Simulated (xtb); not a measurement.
# CH9NSi2 (SMILES C[SiH2]N[SiH3]) at 3 levels

Wanted: a comparison of 3 runs (GFN2-xTB, GFN0-xTB, GFN1-xTB) of CH9NSi2. 

The results are computed with xtb 6.7.1 later snapshot.

6 further runs of the same task are left out: 2 that didn't finish, 4 set aside as unsound or not needed.

## (1) Starting point

CH9NSi2: 13 atoms, total charge 0, spin state singlet. SMILES: `C[SiH2]N[SiH3]`. The shape is that of a PBE0-D4/def2-TZVP optimisation. This is one conformer, not always the lowest.

Bond lengths: C1–Si2 1.865 Å, Si2–N3 1.730 Å, N3–Si4 1.724 Å, C1–H5 1.094 Å, C1–H6 1.093 Å, C1–H7 1.093 Å, Si2–H8 1.491 Å, Si2–H9 1.487 Å, N3–H10 1.011 Å, Si4–H11 1.485 Å, Si4–H12 1.489 Å, Si4–H13 1.491 Å. Some angles: C1–Si2–N3 112.8°, Si2–N3–Si4 128.4°, C1–Si2–H8 108.4°, C1–Si2–H9 110.4°, N3–Si2–H8 110.2°, N3–Si2–H9 106.2°, Si2–C1–H5 110.6°, Si2–C1–H6 110.9°, Si2–C1–H7 111.0°, Si2–N3–H10 115.9°.

## (2) Energy and forces at GFN2-xTB (run 1)

xcontrol

```
$chrg 0
$spin 0
$end
```

coord

```
$coord
      1.035569916295      3.790034715549     -1.287659381320  c
     -0.787826821356      0.790472437931     -1.609290767731  si
      0.624932429414     -1.721351526922     -0.066896304812  n
     -0.481313243942     -3.406420312250      2.491792867932  si
      0.092218634882      5.326571027483     -2.297717994932  h
      1.218306432546      4.332008168092      0.696175104312  h
      2.935122616769      3.589912718952     -2.075297230064  h
     -1.068451150863      0.211838298571     -4.353362073300  h
     -3.343303459688      1.071096767438     -0.474132284669  h
      2.248018197855     -2.368582724606     -0.837337645822  h
     -2.340614777961     -1.803932558568      3.850883896762  h
      1.652187550760     -4.055541236059      4.206530353417  h
     -1.746295911767     -5.821679272135      1.784090434259  h
$end
```

On the command line:

```sh
$ xtb --json --grad -I xcontrol --gfn 2 -P 1 -- coord | tee out.txt
```

What it wrote:

```text
* xtb version 6.7.1
[...]
          :  # basis functions                  37          :
[...]
          :  # electrons                        26          :
[...]
          :  Hamiltonian                  GFN2-xTB          :
[...]
          :  net charge                          0          :
          :  unpaired electrons                  0          :
[...]
   *** convergence criteria satisfied after 13 iterations ***
[...]
         ::                     SUMMARY                     ::
         :::::::::::::::::::::::::::::::::::::::::::::::::::::
         :: total energy             -13.147114169202 Eh    ::
         :: gradient norm              0.035592490786 Eh/a0 ::
         :: HOMO-LUMO gap              5.096672478686 eV    ::
         ::.................................................::
         :: SCC energy               -13.299039547152 Eh    ::
         :: -> isotropic ES            0.037753103857 Eh    ::
         :: -> anisotropic ES          0.008050431975 Eh    ::
         :: -> anisotropic XC          0.006613592598 Eh    ::
         :: -> dispersion             -0.008147149205 Eh    ::
         :: repulsion energy           0.151925377950 Eh    ::
         :: add. restraining           0.000000000000 Eh    ::
         :: total charge              -0.000000000000 e     ::
         :::::::::::::::::::::::::::::::::::::::::::::::::::::
[...]
        13        2.0000           -0.3735354             -10.1644 (HOMO)
        14                         -0.1862362              -5.0677 (LUMO)
[...]
     #   Z          covCN         q      C6AA      α(0)
     1   6          3.652    -0.200    24.816     7.155
     2  14          3.618     0.496    97.945    18.994
     3   7          2.500    -0.437    31.473     8.331
     4  14          3.650     0.484    97.906    18.971
     5   1          0.924     0.020     2.731     2.585
     6   1          0.924     0.030     2.586     2.515
     7   1          0.924     0.026     2.648     2.545
     8   1          0.909    -0.108     5.847     3.783
     9   1          0.911    -0.111     5.952     3.816
    10   1          0.862     0.140     1.471     1.900
    11   1          0.912    -0.115     6.125     3.871
    12   1          0.910    -0.114     6.093     3.861
    13   1          0.910    -0.112     6.003     3.833
[...]
          | TOTAL ENERGY              -13.147114169202 Eh   |
          | GRADIENT NORM               0.035592490786 Eh/α |
          | HOMO-LUMO GAP               5.096672478686 eV   |
           -------------------------------------------------
[...]
```

Standard error:

```text
normal termination of xtb
```

Run time: 0.026 s. Hardware: 1 thread of Arm Neoverse V2, shared host.

## (3) Energy and forces at GFN0-xTB (run 2)

.CHRG

```
0
```

.UHF

```
0
```

input.xyz

```xyz
13

C      0.54800     2.00560    -0.68140
Si    -0.41690     0.41830    -0.85160
N      0.33070    -0.91090    -0.03540
Si    -0.25470    -1.80260     1.31860
H      0.04880     2.81870    -1.21590
H      0.64470     2.29240     0.36840
H      1.55320     1.89970    -1.09820
H     -0.56540     0.11210    -2.30370
H     -1.76920     0.56680    -0.25090
H      1.18960    -1.25340    -0.44310
H     -1.23860    -0.95460     2.03780
H      0.87430    -2.14610     2.22600
H     -0.92410    -3.08070     0.94410
```

On the command line:

```sh
$ xtb input.xyz --grad --gfn 0 | tee xtb.out
```

What it wrote:

```text
* xtb version 6.7.1
[...]
          :  # basis functions                  46          :
[...]
          :  # electrons                        26          :
[...]
 Zeroth order Hamiltonian       ...        0 min,  0.000 sec ( 14.936%)
[...]
         ::                     SUMMARY                     ::
         :::::::::::::::::::::::::::::::::::::::::::::::::::::
         :: total energy             -13.758679049462 Eh    ::
         :: gradient norm              0.042450472985 Eh/a0 ::
         :: HOMO-LUMO gap              5.335178063861 eV    ::
         ::.................................................::
         :: H0 energy                -13.748508800104 Eh    ::
         :: repulsion energy           0.168945552129 Eh    ::
         :: electrostat energy        -0.175756577534 Eh    ::
         :: -> Gsolv                   0.000000000000 Eh    ::
         ::    -> Gsasa                0.000000000000 Eh    ::
         ::    -> Gshift               0.000000000000 Eh    ::
         :: dispersion energy         -0.003359223953 Eh    ::
         :: short-range corr.         -0.000000000000 Eh    ::
         :: add. restraining           0.000000000000 Eh    ::
         :: total charge               0.000000000000 e     ::
         :::::::::::::::::::::::::::::::::::::::::::::::::::::
[...]
        13        2.0000           -0.4392995             -11.9539 (HOMO)
        14                         -0.2432353              -6.6188 (LUMO)
[...]
     #   Z          covCN         q      C6AA      α(0)
     1   6          3.652    -0.677    42.814     9.500
     2  14          3.618     0.714   130.845    21.188
     3   7          2.500    -1.190    61.752    11.761
     4  14          3.650     0.659   132.348    21.287
     5   1          0.924     0.165     1.297     1.781
     6   1          0.924     0.193     1.135     1.666
     7   1          0.924     0.186     1.173     1.694
     8   1          0.909    -0.092     5.279     3.594
     9   1          0.911    -0.085     5.076     3.524
    10   1          0.862     0.404     0.471     1.075
    11   1          0.912    -0.088     5.161     3.554
    12   1          0.910    -0.094     5.367     3.624
    13   1          0.910    -0.095     5.398     3.634
[...]
          | TOTAL ENERGY              -13.758679049462 Eh   |
          | GRADIENT NORM               0.042450472985 Eh/α |
          | HOMO-LUMO GAP               5.335178063861 eV   |
           -------------------------------------------------
[...]
```

Standard error:

```text
normal termination of xtb
```

Run time: 0.021 s. Hardware: 1 thread of Arm Neoverse V2, shared host.

## (4) Energy and gradient at GFN1-xTB (run 3)

coord is that of step 2.

On the command line:

```sh
$ xtb coord --gfn 1 --grad --json | tee xtb.out
```

What it wrote:

```text
* xtb version 6.7.1
[...]
          :  # basis functions                  46          :
[...]
          :  # electrons                        26          :
[...]
          :  Hamiltonian                  GFN1-xTB          :
[...]
          :  net charge                          0          :
          :  unpaired electrons                  0          :
[...]
   *** convergence criteria satisfied after 11 iterations ***
[...]
         ::                     SUMMARY                     ::
         :::::::::::::::::::::::::::::::::::::::::::::::::::::
         :: total energy             -13.950004905014 Eh    ::
         :: gradient norm              0.046238751791 Eh/a0 ::
         :: HOMO-LUMO gap              6.173422888166 eV    ::
         ::.................................................::
         :: SCC energy               -14.093487511819 Eh    ::
         :: -> electrostatic           0.020281058088 Eh    ::
         :: repulsion energy           0.147944967917 Eh    ::
         :: dispersion energy         -0.004462361112 Eh    ::
         :: halogen bond corr.         0.000000000000 Eh    ::
         :: add. restraining           0.000000000000 Eh    ::
         :: total charge              -0.000000000000 e     ::
         :::::::::::::::::::::::::::::::::::::::::::::::::::::
[...]
        13        2.0000           -0.4168917             -11.3442 (HOMO)
        14                         -0.1900226              -5.1708 (LUMO)
[...]
     #   Z sym  total        # sym  WBO       # sym  WBO       # sym  WBO
 ---------------------------------------------------------------------------
     1   6      3.946 --     2      1.067     5      0.940     6      0.937
                             7      0.936
     2  14      4.452 --     3      1.180     1      1.067     8      0.930
                             9      0.926     4      0.141
     3   7      3.377 --     4      1.246     2      1.180    10      0.869
     4  14      4.253 --     3      1.246    12      0.937    13      0.936
                            11      0.934     2      0.141
     5   1      0.998 --     1      0.940
     6   1      0.999 --     1      0.937
     7   1      1.000 --     1      0.936
     8   1      0.990 --     2      0.930
     9   1      0.989 --     2      0.926
    10   1      0.950 --     3      0.869
[...]
          | TOTAL ENERGY              -13.950004905014 Eh   |
          | GRADIENT NORM               0.046238751791 Eh/α |
          | HOMO-LUMO GAP               6.173422888166 eV   |
           -------------------------------------------------
[...]
```

Standard error:

```text
normal termination of xtb
```

It took 0.026 s on 1 thread of Arm Neoverse V2, shared host.

## (5) The series

```tsv
run	level	energy (Eh)	dipole moment (D)	HOMO energy (eV)	LUMO energy (eV)	wall time
1	GFN2-xTB	-13.147114	1.17	-10.16	-5.07	0.026 s
2	GFN0-xTB	-13.758679	1.99	-11.95	-6.62	0.021 s
3	GFN1-xTB	-13.950005	2.22	-11.34	-5.17	0.026 s
```

## (6) Summary of results

| quantity | value |
| --- | --- |
| run 3: total energy | -13.95000 Eh |
| run 3: dipole moment | 2.22 D |
| run 3: HOMO energy | -11.34 eV |
| run 3: LUMO energy | -5.17 eV |
| run 3: HOMO–LUMO gap | 6.17 eV |
| run 3: dispersion energy | -11.72 kJ/mol |
| run 3: largest force on an atom | 1.467 eV/Å |

The dipole moment (its size) runs from 1.17 D (GFN2-xTB) to 2.22 D (GFN1-xTB). The HOMO–LUMO gap runs from 5.10 eV (GFN2-xTB) to 6.17 eV (GFN1-xTB). Force-field and semi-empirical energies have zeros of their own, so their totals don't compare. All runs together took 0.073 s, the longest 0.026 s.
